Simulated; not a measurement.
**Mo3Pt: one candidate of a structure search**

Aim: relax a trial structure of Mo3Pt and see where it ends.

Computed with an electronic-structure code (DFT PBE, scalar-relativistic, plane waves, PAW, unless a step's input says otherwise).

## (1) The system as given

The structure is cubic, space group Im-3m (No. 229). The conventional cell has a = 5.225 Å, b = 5.225 Å, c = 5.225 Å, α = 90.00°, β = 90.00°, γ = 90.00°. Mo (site symmetry 4/mmm) has 4 Mo at 2.61 Å and 2 Pt at 2.61 Å in its first shell of neighbours. Pt (site symmetry m-3m) is surrounded by 6 Mo at 2.61 Å.

Structure file:

```cif
data_structure
_symmetry_space_group_name_H-M 'Im-3m'
_symmetry_Int_Tables_number 229
_cell_length_a 5.2248
_cell_length_b 5.2248
_cell_length_c 5.2248
_cell_angle_alpha 90.000
_cell_angle_beta 90.000
_cell_angle_gamma 90.000
_cell_volume 142.63
loop_
_atom_site_label
_atom_site_type_symbol
_atom_site_symmetry_multiplicity
_atom_site_Wyckoff_symbol
_atom_site_fract_x
_atom_site_fract_y
_atom_site_fract_z
_atom_site_occupancy
Mo1 Mo 6 b 0.50000 0.00000 0.00000 1
Pt1 Pt 2 a 0.00000 0.00000 0.00000 1
```

Recipe of the guess: species swapped into a database cell of Sb3Au (Im-3m, No. 229), with Mo on the Sb sites and Pt on the Au sites. Its size is a rough estimate.

## (2) Probe: one point on a coarse mesh

File input.yaml:

```yaml
crystal:
  lattice:
    - [-2.61237684, 2.61237684, 2.61237684]
    - [2.61237684, -2.61237684, 2.61237684]
    - [2.61237684, 2.61237684, -2.61237684]
  atoms:
    - { symbol: Mo, position: [0.0, 0.5, 0.5] }
    - { symbol: Mo, position: [0.5, 0.0, 0.5] }
    - { symbol: Mo, position: [0.5, 0.5, 0.0] }
    - { symbol: Pt, position: [0.0, 0.0, 0.0] }
basis:
  ecutwfc: 420
kpoints:
  mp_grid: { grid: [6, 6, 6] }
hamiltonian:
  xc: pbe
scf:
  occupations: { method: gaussian, width: 0.1 }
  lower_state_search: "off"
output:
  forces: true
  stress: true
  eigenvalues: true
```

On the command line:

```
$ dft run input.yaml --threads 1 --pin off --max-ram 2560MiB --backend cpu --events-out ev --progress --plain --runs-dir out
```

The log of the run, cut to the lines that bear on the results:

```text
[...]
SCF converged after 6 iterations
Free energy (F): -27387.397413 eV
[...]
E sigma→0 (E₀):  -27387.386758 eV
Entropy (-TS):   -0.021311 eV (-5.328 meV/atom)
Fermi energy:    18.536259 eV
[...]
--- Forces (eV/Å), atoms counted from 1 ---
  atom   1  Mo     0.00000000    -0.00000000    -0.00000000
  atom   2  Mo     0.00000000     0.00000000    -0.00000000
  atom   3  Mo     0.00000000     0.00000000    -0.00000000
  atom   4  Pt    -0.00000000     0.00000000     0.00000000
[...]
--- Stress (GPa, compression-positive) ---
       -0.419871       0.000000      -0.000000
        0.000000      -0.419871      -0.000000
        0.000000       0.000000      -0.419871
  P = ⅓ Tr σ = -0.4199 GPa (-4.199 kbar)
--- Band table (eV; the first three rows and the last of 16) ---
[...]
```

Wall time 4.3 s (1 thread of Intel Xeon at 2.50GHz (Skylake/Cascade Lake), shared host); peak memory 0.37 GiB.

The probe gives pressure -0.4 GPa, largest force 0.00 eV/Å, gap on this mesh none (metal). The coarse relaxation is skipped.

## (3) Spin check on a coarse mesh

Edit input.yaml of step 2 so:

```diff
@@ -6,5 +6,5 @@
   atoms:
-    - { symbol: Mo, position: [0.0, 0.5, 0.5] }
-    - { symbol: Mo, position: [0.5, 0.0, 0.5] }
-    - { symbol: Mo, position: [0.5, 0.5, 0.0] }
+    - { symbol: Mo, position: [0.0, 0.5, 0.5], spin: 1.0 }
+    - { symbol: Mo, position: [0.5, 0.0, 0.5], spin: 1.0 }
+    - { symbol: Mo, position: [0.5, 0.5, 0.0], spin: 1.0 }
     - { symbol: Pt, position: [0.0, 0.0, 0.0] }
@@ -23 +23,4 @@
   eigenvalues: true
+  populations: true
+magnetization:
+  spin_polarized: true
```

On the command line:

```
$ dft run input.yaml --threads 1 --pin off --max-ram 2560MiB --backend cpu --events-out ev --progress --plain --runs-dir out
```

The log of the run, cut to the lines that bear on the results:

```text
[...]
SCF converged after 16 iterations
Magnetization: 0.0000 μB (30.0000 up, 30.0000 down)
Absolute magnetization: 0.0000 μB (∫|ρ↑−ρ↓|, with the PAW one-centre terms)
Spin contamination: 0.0000 ħ² per cell (⟨S²⟩ above its minimum at these occupations)
Per-site moments (μB) at R_I (Å): [(-1.1030608581336659e-7, 1.0776054465), (-1.1030608610794506e-7, 1.0776054465), (-1.1030608583960737e-7, 1.0776054465), (2.817818726284684e-7, 1.0776054465)]
Free energy (F): -27387.397413 eV
[...]
E sigma→0 (E₀):  -27387.386758 eV
Entropy (-TS):   -0.021311 eV (-5.328 meV/atom)
Fermi energy:    18.536265 eV
[...]
--- Forces (eV/Å), atoms counted from 1 ---
  atom   1  Mo    -0.00000000    -0.00000000     0.00000000
  atom   2  Mo     0.00000000    -0.00000000     0.00000000
  atom   3  Mo     0.00000000     0.00000000     0.00000000
  atom   4  Pt    -0.00000000    -0.00000000     0.00000000
[...]
--- Stress (GPa, compression-positive) ---
       -0.420012       0.000000       0.000000
        0.000000      -0.420012      -0.000000
        0.000000      -0.000000      -0.420012
  P = ⅓ Tr σ = -0.4200 GPa (-4.200 kbar)
--- Band table (eV; the first three rows and the last of 32) ---
[...]
--- Löwdin populations: 4 sites ---
  site symbol       q [e]    m [muB]
     0     Mo     13.9847    -0.0000
     1     Mo     13.9847    -0.0000
     2     Mo     13.9847    -0.0000
     3     Pt     17.7515     0.0000
  spilling = 0.004908 (of n_electrons = 60.000000)
```

Wall time 18 s (1 thread of Intel Xeon at 2.50GHz (Skylake/Cascade Lake), shared host); peak memory 0.4 GiB.

Site by site:

| atom | Löwdin electrons |
| --- | --- |
| Mo1 | 13.98 |
| Mo2 | 13.98 |
| Mo3 | 13.98 |
| Pt4 | 17.75 |

The Löwdin counts miss 0.29 of the 60 electrons, which the atomic orbitals do not span, so they are no charges.

The same cell is solved with trial moments on Mo. The largest site moment that stays is 0.00 μB and the cell's total 0.00 μB. The workflow keeps spin only above 0.25 μB on a site, so the next run goes without spin.

## (4) Relaxation on the finer mesh

File input.yaml:

```yaml
crystal:
  lattice:
    - [-2.61237684, 2.61237684, 2.61237684]
    - [2.61237684, -2.61237684, 2.61237684]
    - [2.61237684, 2.61237684, -2.61237684]
  atoms:
    - { symbol: Mo, position: [0.0, 0.5, 0.5] }
    - { symbol: Mo, position: [0.5, 0.0, 0.5] }
    - { symbol: Mo, position: [0.5, 0.5, 0.0] }
    - { symbol: Pt, position: [0.0, 0.0, 0.0] }
basis:
  ecutwfc: 420
kpoints:
  mp_grid: { grid: [12, 12, 12] }
hamiltonian:
  xc: pbe
scf:
  occupations: { method: gaussian, width: 0.1 }
output:
  forces: true
  stress: true
  eigenvalues: true
relax:
  adjacent_minimum: "off"
  f_tol: 0.01
  max_steps: 80
  cell: { stress_tol: 0.05 }
```

On the command line:

```
$ dft run input.yaml --threads 1 --pin off --max-ram 2560MiB --backend cpu --events-out ev --progress --plain --runs-dir out
```

The log of the run:

```text
Warning: RAYON_NUM_THREADS=1 ignored (pool sized by the plan → 1); use --threads N
Engine: dft, x86_64-unknown-linux-gnu
Pseudopotentials: kind: paw
Pseudopotential: Mo, paw, valence charge 14, recommended cutoff 420 eV (normal), Mo.paw
Pseudopotential: Pt, paw, valence charge 18, recommended cutoff 420 eV (normal), Pt.paw
Functional definition: PBE
  parameter kappa = 0.804
  parameter beta = 0.06672455060314922
  exchange = pbe_x(kappa = kappa, mu = beta*pi^2/3)
  correlation = pbe_c(beta = beta)
Crystal: 4 atoms, lattice volume = 71.313 Å³
Basis set: ecut = 420 eV, 1433 PW (Γ), exchange–correlation on 64×64×64 points (8 copies of the dense FFT grid, shifted against one another)
Bands: 36, of which v1, the nominal top of the filled ones, is band 30 counted from 1 (29 counted from 0)
Symmetry: 48 space group operations
Space group: Im-3m (ITA 229), of the structure as read, at distance tolerance 4.1e-5 Å
k-points: 72 of 1728
Non-local potential: Mo, projectors of the file, l = 0: 3, l = 1: 2, l = 2: 2, l = 3: 1
Non-local potential: Pt, projectors of the file, l = 0: 3, l = 1: 2, l = 2: 2, l = 3: 1
PAW form: soft (Blöchl's): semilocal exchange-correlation on the pseudo side does not see the compensation charge
PAW one-centre angular grid: Mo, 590 points (default); XC on 64 Gauss nodes
PAW one-centre angular grid: Pt, 590 points (default); XC on 64 Gauss nodes
Initial density: superposition of atomic densities (neutral atoms: chi_scale 0, normalization atom), corrected by the library's trained network
Initial wavefunctions: pseudopotential atomic-orbital guess
Functional: x = pbe(κ = 0.804, μ = 0.2195149727645171), c = pbe(β = 0.06672455060314922)
SCF iter   1: F=—  HF=-27387.482283 eV  |F-HF|=—  |Δ(HF+E_count)|=         —  Δρ=1.44e-2  dr2=3.21e-1  ethr=1.77e-3  ⟨swp⟩=5.4  Hψ=19659  notcnv=0  defer=24
automatic band count: the SCF goes on with 42 bands, as 36 were too few: the levels above may hold too much charge
preconditioner: auto → Kerker (q_TF=auto, 2.651 Å⁻¹)  [metal: Δε(μ)=0.028 eV  Ē_g=6.435 eV  σ=0.100 eV  W_gap=0.16  n_scr=18 (ndim 8)  ℏωp=23.3 eV  f_vac=0.000  D(μ)=4.61/eV (n_scr^D=54)]
SCF iter   2: F=—  HF=-27387.449147 eV  |F-HF|=—  |Δ(HF+E_count)|=   3.31e-2  Δρ=7.68e-3  dr2=1.06e-1  ethr=5.34e-4  ⟨swp⟩=1.0  Hψ=3600  notcnv=0  defer=29
SCF iter   3: F=—  HF=-27387.431326 eV  |F-HF|=—  |Δ(HF+E_count)|=   1.78e-2  Δρ=1.38e-3  dr2=2.33e-3  ethr=1.77e-4  ⟨swp⟩=1.5  Hψ=2847  notcnv=0  defer=29
SCF iter   4: F=—  HF=-27387.430852 eV  |F-HF|=—  |Δ(HF+E_count)|=   4.73e-4  Δρ=2.14e-4  dr2=1.96e-5  ethr=3.88e-6  ⟨swp⟩=2.1  Hψ=3792  notcnv=0  defer=29
SCF iter   5: F=—  HF=-27387.430858 eV  |F-HF|=—  |Δ(HF+E_count)|=   6.26e-6  Δρ=4.00e-5  dr2=1.04e-6  ethr=3.27e-8  ⟨swp⟩=2.4  Hψ=4490  notcnv=0  defer=39
SCF iter   6: F=-27387.430859 eV  HF=-27387.430859 eV  |F-HF|=1.58e-8  |Δ(HF+E_count)|=   1.39e-7  Δρ=8.45e-6  dr2=4.19e-8  ethr=1.67e-10  ⟨swp⟩=8.8  Hψ=12223  notcnv=0
SCF 1 converged in 6 iterations: F = -27387.430859 eV  dr2 = 4.19e-8
relax step   1: F+E_penalty+E_count = -27387.43085852 eV  Δ(F+E_penalty+E_count) = +0.000e0 eV  max|allowed force component| = 2.348e-29 eV/Å  Δτ_max = 0.0000 Å  P = -0.830 GPa  Ω = 71.313 Å³  (6 SCF iters, dr2 threshold 1.00e-7 eV, accepted)
Crystal: 4 atoms, lattice volume = 70.603 Å³
Basis set: ecut = 420 eV, 1409 PW (Γ), exchange–correlation on 64×64×64 points (8 copies of the dense FFT grid, shifted against one another)
Bands: 42, of which v1, the nominal top of the filled ones, is band 30 counted from 1 (29 counted from 0)
Initial density: handed on by an earlier stage of this run
Initial wavefunctions: those handed on with the density
iter 1 solved again at ethr=4.07e-6 eV; its pass at ethr=3.10e-3 eV (dr2=2.44e-3 eV) is discarded
SCF iter   1: F=—  HF=-27387.430855 eV  |F-HF|=—  |Δ(HF+E_count)|=         —  Δρ=1.32e-3  dr2=2.62e-3  ethr=4.07e-6  ⟨swp⟩=2.4  Hψ=12162  notcnv=0
preconditioner: auto → Kerker (q_TF=auto, 2.655 Å⁻¹)  [metal: Δε(μ)=0.023 eV  Ē_g=6.571 eV  σ=0.100 eV  W_gap=0.13  n_scr=18 (ndim 8)  ℏωp=23.4 eV  f_vac=0.000  D(μ)=4.89/eV (n_scr^D=54)]
SCF iter   2: F=—  HF=-27387.430615 eV  |F-HF|=—  |Δ(HF+E_count)|=   2.39e-4  Δρ=6.88e-4  dr2=7.66e-4  ethr=4.07e-6  ⟨swp⟩=1.0  Hψ=3024  notcnv=0
SCF iter   3: F=—  HF=-27387.430506 eV  |F-HF|=—  |Δ(HF+E_count)|=   1.10e-4  Δρ=1.07e-4  dr2=1.62e-5  ethr=1.28e-6  ⟨swp⟩=1.0  Hψ=3024  notcnv=0
SCF iter   4: F=—  HF=-27387.430500 eV  |F-HF|=—  |Δ(HF+E_count)|=   5.08e-6  Δρ=2.20e-5  dr2=3.90e-7  ethr=2.70e-8  ⟨swp⟩=1.2  Hψ=3123  notcnv=0
iter 5 did not close the SCF: its close was put off for the readings that it lacked (scf_convergence_deferred on its scf_iter line)
SCF iter   5: F=-27387.430500 eV  HF=-27387.430500 eV  |F-HF|=1.80e-9  |Δ(HF+E_count)|=   4.63e-8  Δρ=4.49e-6  dr2=1.04e-8  ethr=6.50e-10  ⟨swp⟩=2.0  Hψ=3913  notcnv=0
SCF iter   6: F=-27387.430500 eV  HF=-27387.430500 eV  |F-HF|=1.06e-10  |Δ(HF+E_count)|=   1.17e-9  Δρ=1.08e-6  dr2=5.57e-10  ethr=1.73e-11  ⟨swp⟩=1.1  Hψ=8747  notcnv=0
SCF 2 converged in 6 iterations: F = -27387.430500 eV  dr2 = 5.57e-10
relax step   2: F+E_penalty+E_count = -27387.43050042 eV  Δ(F+E_penalty+E_count) = +3.581e-4 eV  max|allowed force component| = 2.392e-29 eV/Å  Δτ_max = 0.0000 Å  P = +1.104 GPa  Ω = 70.603 Å³  energy of the carried Pulay correction = +2.088e-4 eV  (6 SCF iters, dr2 threshold 4.00e-7 eV, rejected (line search))
Crystal: 4 atoms, lattice volume = 71.007 Å³
iter 1 solved again at ethr=1.29e-6 eV; its pass at ethr=3.10e-3 eV (dr2=7.74e-4 eV) is discarded
SCF iter   1: F=—  HF=-27387.431870 eV  |F-HF|=—  |Δ(HF+E_count)|=         —  Δρ=7.59e-4  dr2=8.70e-4  ethr=1.29e-6  ⟨swp⟩=2.2  Hψ=11940  notcnv=0
preconditioner: auto → Kerker (q_TF=auto, 2.653 Å⁻¹)  [metal: Δε(μ)=0.006 eV  Ē_g=6.540 eV  σ=0.100 eV  W_gap=0.03  n_scr=18 (ndim 8)  ℏωp=23.3 eV  f_vac=0.000  D(μ)=4.95/eV (n_scr^D=54)]
SCF iter   2: F=—  HF=-27387.431793 eV  |F-HF|=—  |Δ(HF+E_count)|=   7.77e-5  Δρ=3.93e-4  dr2=2.53e-4  ethr=1.29e-6  ⟨swp⟩=1.0  Hψ=3024  notcnv=0
SCF iter   3: F=—  HF=-27387.431755 eV  |F-HF|=—  |Δ(HF+E_count)|=   3.82e-5  Δρ=6.08e-5  dr2=5.24e-6  ethr=4.21e-7  ⟨swp⟩=1.0  Hψ=3024  notcnv=0
SCF iter   4: F=—  HF=-27387.431753 eV  |F-HF|=—  |Δ(HF+E_count)|=   1.43e-6  Δρ=1.26e-5  dr2=1.35e-7  ethr=8.74e-9  ⟨swp⟩=1.2  Hψ=3119  notcnv=0
SCF iter   5: F=—  HF=-27387.431753 eV  |F-HF|=—  |Δ(HF+E_count)|=   1.79e-8  Δρ=2.73e-6  dr2=3.97e-9  ethr=2.24e-10  ⟨swp⟩=2.0  Hψ=3917  notcnv=0
SCF iter   6: F=—  HF=-27387.431753 eV  |F-HF|=—  |Δ(HF+E_count)|=  3.31e-10  Δρ=6.33e-7  dr2=1.90e-10  ethr=6.61e-12  ⟨swp⟩=2.7  Hψ=4888  notcnv=0
SCF iter   7: F=-27387.431753 eV  HF=-27387.431753 eV  |F-HF|=0.00e0  |Δ(HF+E_count)|=  8.00e-11  Δρ=1.07e-7  dr2=6.81e-12  ethr=1.00e-12  ⟨swp⟩=4.0  Hψ=8661  notcnv=0
SCF 3 converged in 7 iterations: F = -27387.431753 eV  dr2 = 6.81e-12
relax step   3: F+E_penalty+E_count = -27387.43175307 eV  Δ(F+E_penalty+E_count) = -8.946e-4 eV  max|allowed force component| = 2.392e-29 eV/Å  Δτ_max = 0.0000 Å  P = -0.008 GPa  Ω = 71.007 Å³  energy of the carried Pulay correction = +8.987e-5 eV  (7 SCF iters, accepted)
Initial wavefunctions: pseudopotential atomic-orbital guess (no wavefunctions were taken with the density)
iter 1 solved again at ethr=5.02e-8 eV; its pass at ethr=3.10e-3 eV (dr2=3.01e-5 eV) is discarded
SCF iter   1: F=—  HF=-27387.431658 eV  |F-HF|=—  |Δ(HF+E_count)|=         —  Δρ=1.13e-5  dr2=1.37e-8  ethr=5.02e-8  ⟨swp⟩=3.1  Hψ=17705  notcnv=0
preconditioner: auto → Kerker (q_TF=auto, 2.653 Å⁻¹)  [metal: Δε(μ)=0.008 eV  Ē_g=6.536 eV  σ=0.100 eV  W_gap=0.04  n_scr=18 (ndim 8)  ℏωp=23.3 eV  f_vac=0.000  D(μ)=4.94/eV (n_scr^D=54)]
SCF iter   2: F=—  HF=-27387.431656 eV  |F-HF|=—  |Δ(HF+E_count)|=   2.33e-6  Δρ=5.75e-6  dr2=3.61e-9  ethr=2.28e-11  ⟨swp⟩=2.4  Hψ=5235  notcnv=0
SCF iter   3: F=—  HF=-27387.431656 eV  |F-HF|=—  |Δ(HF+E_count)|=   1.30e-9  Δρ=5.96e-7  dr2=1.48e-10  ethr=6.02e-12  ⟨swp⟩=2.0  Hψ=4896  notcnv=0
iter 4 did not close the SCF: its close was put off for the readings that it lacked (scf_convergence_deferred on its scf_iter line)
SCF iter   4: F=-27387.431656 eV  HF=-27387.431656 eV  |F-HF|=2.55e-11  |Δ(HF+E_count)|=  1.46e-11  Δρ=2.87e-7  dr2=3.08e-11  ethr=1.00e-12  ⟨swp⟩=1.0  Hψ=3024  notcnv=0
iter 5 did not close the SCF: its close was put off for the readings that it lacked (scf_convergence_deferred on its scf_iter line)
SCF iter   5: F=-27387.431656 eV  HF=-27387.431656 eV  |F-HF|=3.64e-12  |Δ(HF+E_count)|=    0.00e0  Δρ=2.76e-8  dr2=4.12e-13  ethr=1.00e-12  ⟨swp⟩=1.0  Hψ=3024  notcnv=0
iter 6 did not close the SCF: its close was put off for the readings that it lacked (scf_convergence_deferred on its scf_iter line)
SCF iter   6: F=-27387.431656 eV  HF=-27387.431656 eV  |F-HF|=1.46e-11  |Δ(HF+E_count)|=    0.00e0  Δρ=6.08e-9  dr2=3.05e-14  ethr=1.00e-12  ⟨swp⟩=1.0  Hψ=3024  notcnv=0
iter 7 did not close the SCF: its close was put off for the readings that it lacked (scf_convergence_deferred on its scf_iter line)
SCF iter   7: F=-27387.431656 eV  HF=-27387.431656 eV  |F-HF|=3.64e-12  |Δ(HF+E_count)|=    0.00e0  Δρ=1.34e-9  dr2=7.32e-16  ethr=1.00e-12  ⟨swp⟩=1.0  Hψ=3024  notcnv=0
SCF iter   8: F=-27387.431656 eV  HF=-27387.431656 eV  |F-HF|=3.64e-12  |Δ(HF+E_count)|=  3.64e-12  Δρ=3.02e-10  dr2=3.86e-17  ethr=1.00e-12  ⟨swp⟩=1.1  Hψ=6375  notcnv=0
SCF 4 converged in 8 iterations: F = -27387.431656 eV  dr2 = 3.86e-17
relax step   4: F+E_penalty+E_count = -27387.43165597 eV  Δ(F+E_penalty+E_count) = +9.710e-5 eV  max|allowed force component| = 2.122e-29 eV/Å  Δτ_max = 0.0000 Å  P = -0.007 GPa  Ω = 71.007 Å³  stress off target by 7.07e-3 GPa  SCF on the basis re-selected at this cell (its energy is not comparable with the rows above)  (8 SCF iters)
basis re-selected at this cell: Δ(F+E_penalty+E_count) = +9.710e-5 eV, ΔP = +0.001 GPa vs the last step (what re-selecting the basis moved, of the pressure what is left beyond the Pulay correction that the steps carried, after the strain that the cell walked since its last selection, with what the two solves' SCF thresholds leave and, on support functions, any second-order correction that the steps lacked; it is no measure of the basis error at this ecutwfc). This SCF's stress stands 7.07e-3 GPa from its target on what of the cell is left free (relax.cell.stress_tol is 5.00e-2 GPa) and its largest allowed force component is 2.12e-29 eV/Å (relax.f_tol is 1.00e-2 eV/Å): within both
SCF converged after 8 iterations
Free energy (F): -27387.431656 eV
Harris-Foulkes:  -27387.431656 eV  (|F-HF|=3.64e-12)
Internal energy: -27387.406956 eV  (E = F + TS)
E sigma→0 (E₀):  -27387.419306 eV
Entropy (-TS):   -0.024700 eV (-6.175 meV/atom)
Fermi energy:    18.659938 eV
--- Per-component energies (eV) ---
  E_band       = -489.346933
  E_kinetic    = 1961.406521
  E_local      = -4657.868773  (includes V_loc(G=0)·N_el)
  E_nonlocal   = 633.495776
  E_hartree    = 1642.372690
  E_xc         = -809.792407
  E_vxc        = -986.523217  (∫ρ·V_xc dr)
  E_paw        = -19060.145408  (= ΣΔE_a)
  E_vpaw       = -724.602959  (= ΣTr[D̂ρ^β])
  E_aug_tail   = 0.000339  (compensation charges beyond the density's cutoff)
  E_ewald      = -7096.875693
  E_smearing   = -0.024700  (= −TS)
  E_closure    = 0.000000  (closes the sum)
  Σ components = -27387.431656   (vs F -27387.431656, Δ=0.00e0)
--- Forces (eV/Å), atoms counted from 1 ---
  atom   1  Mo    -0.00000000    -0.00000000     0.00000000
  atom   2  Mo     0.00000000    -0.00000000    -0.00000000
  atom   3  Mo     0.00000000     0.00000000     0.00000000
  atom   4  Pt    -0.00000000     0.00000000     0.00000000
  max |Σ_I F_I| component: 4.91e-29 eV/Å
--- Stress (GPa, compression-positive) ---
       -0.007066       0.000000       0.000000
       -0.000000      -0.007066      -0.000000
        0.000000       0.000000      -0.007066
  P = ⅓ Tr σ = -0.0071 GPa (-0.071 kbar)
--- Band table (eV; the first three rows and the last of 72) ---
  k-point 0: bands = ["-80.3703", "-42.6254", "-42.3464", "-42.3464", "-34.6156", "-34.6156", "-34.6156", "-17.1740", "-17.1740", "-17.1740", "-16.6556", "-16.6556", "-16.6556", "-15.8148", "-15.8148", "-15.8148", "11.0032", "12.6329", "12.6329", "12.6329", "13.1409", "13.1409", "15.5316", "15.5334", "15.5334", "17.5461", "17.5461", "17.5461", "19.6916", "19.6916", "19.6916", "21.6406", "21.6406", "21.6406", "22.7813", "22.7813", "22.9121", "22.9121", "22.9121", "24.3305", "24.3305", "24.3305"]
  k-point 1: bands = ["-80.3703", "-42.6213", "-42.3507", "-42.3467", "-34.6156", "-34.6151", "-34.6151", "-17.1744", "-17.1532", "-17.1520", "-16.6595", "-16.6562", "-16.6552", "-15.8402", "-15.8388", "-15.8154", "11.1056", "12.6889", "12.6985", "12.7184", "13.1746", "13.2156", "15.5061", "15.6070", "15.6088", "17.4574", "17.4599", "17.5254", "19.5194", "19.5855", "19.6122", "21.4811", "21.5594", "21.5738", "21.7594", "22.1170", "23.0888", "23.1971", "23.4413", "24.0033", "24.3660", "24.4291"]
  k-point 2: bands = ["-80.3703", "-42.6092", "-42.3633", "-42.3475", "-34.6156", "-34.6139", "-34.6139", "-17.1756", "-17.0921", "-17.0877", "-16.6699", "-16.6575", "-16.6540", "-15.9140", "-15.9090", "-15.8169", "11.4007", "12.8512", "12.8934", "12.9649", "13.2758", "13.4352", "15.4306", "15.8150", "15.8309", "17.1846", "17.2414", "17.4463", "19.0698", "19.3788", "19.4176", "20.7467", "21.0325", "21.3007", "21.3504", "21.4108", "22.5741", "22.6467", "23.5038", "24.6664", "24.7966", "25.1321"]
  k-point 71: bands = ["-80.3703", "-42.5286", "-42.5286", "-42.2604", "-34.6160", "-34.6160", "-34.6160", "-17.2174", "-17.2174", "-17.2174", "-16.6154", "-16.6154", "-16.6154", "-15.8207", "-15.8207", "-15.8207", "13.0123", "13.3165", "13.3165", "13.8401", "13.8401", "13.8401", "15.0930", "15.0930", "15.2587", "17.3573", "17.3573", "17.3573", "18.1211", "18.1211", "18.1211", "19.0607", "19.0607", "19.0607", "21.8372", "21.8372", "21.8372", "23.2074", "23.2074", "25.7811", "26.4995", "26.7691"]
--- Relaxed structure (3 steps of the walk, 2 accepted, 1 SCFs on fresh bases) ---
  F+E_penalty+E_count = -27387.43165597 eV   max|allowed force component| = 2.122e-29 eV/Å   (the final SCF, on the basis selected at the relaxed cell)
  cell:  # Å, volume = 71.0066 Å³
    - [-2.608632072867139, 2.608632072867139, 2.608632072867139]
    - [2.608632072867139, -2.608632072867139, 2.608632072867139]
    - [2.608632072867139, 2.608632072867139, -2.608632072867139]
  atoms:
    - { symbol: Mo, position: [-6.298151620412408e-35, 0.5, 0.5] }
    - { symbol: Mo, position: [0.5, 1.4727985327736207e-34, 0.5] }
    - { symbol: Mo, position: [0.5, 0.5, 1.840998165965421e-35] }
    - { symbol: Pt, position: [-7.159084138138785e-48, -1.6361126432770834e-46, -1.6483354698543934e-46] }
```

It took 85 s on 1 thread of Intel Xeon at 2.50GHz (Skylake/Cascade Lake), shared host; peak memory 0.49 GiB.

Relaxation path:

```
step  energy from step 1 (eV/cell)  largest force component (eV/Å)  pressure (GPa)  volume (Å³)
   1                        0.0000                          0.0000           -0.83        71.31
   2                        0.0004                          0.0000            1.10        70.60
   3                       -0.0009                          0.0000           -0.01        71.01
   4                       -0.0008                          0.0000           -0.01        71.01
```

Step 1 is the start. Step 4 repeats the geometry before it on a plane-wave basis chosen anew for that cell, so its energy need not be comparable with the rows above. Step 2 was tried and not accepted.

Lengths and angles in the start's conventional setting:

|  | before | after | change |
| --- | --- | --- | --- |
| a (Å) | 5.225 | 5.217 | -0.1 % |
| b (Å) | 5.225 | 5.217 | -0.1 % |
| c (Å) | 5.225 | 5.217 | -0.1 % |
| volume (Å³/atom) | 17.83 | 17.75 | -0.4 % |
| shortest distance (Å) | 2.612 | 2.609 | -0.1 % |
| space group (0.01 Å) | Im-3m | Im-3m | same |

The run keeps the 48 symmetry operations of the start, so it could not have lowered the symmetry.

(Part 1 of 2 ends here.)
